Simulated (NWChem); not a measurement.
```json
[
 {"": "A", "SMILES": "CCB(OC)OC", "formula": "C4H11BO2", "geometry optimised at": "PBE0/def2-SVP"},
 {"": "B", "SMILES": "CCC(C)=O", "formula": "C4H8O", "geometry optimised at": "PBE0/def2-SVP"},
 {"": "C", "SMILES": "C#C[SiH]1OCO1", "formula": "C3H4O2Si", "geometry optimised at": "PBE0/def2-SVP"},
 {"": "D", "SMILES": "C(C(C)C)C", "formula": "C5H12", "geometry optimised at": "PBE0/def2-SVP"}
]
```

Task: Rank by dipole moment, lowest first, as NWChem gives it at B3LYP/6-31+G*. Flexible species stand in one conformer each, which need not be the lowest.

Result: D (0.14 D), C (1.46 D), A (2.15 D), B (3.09 D)
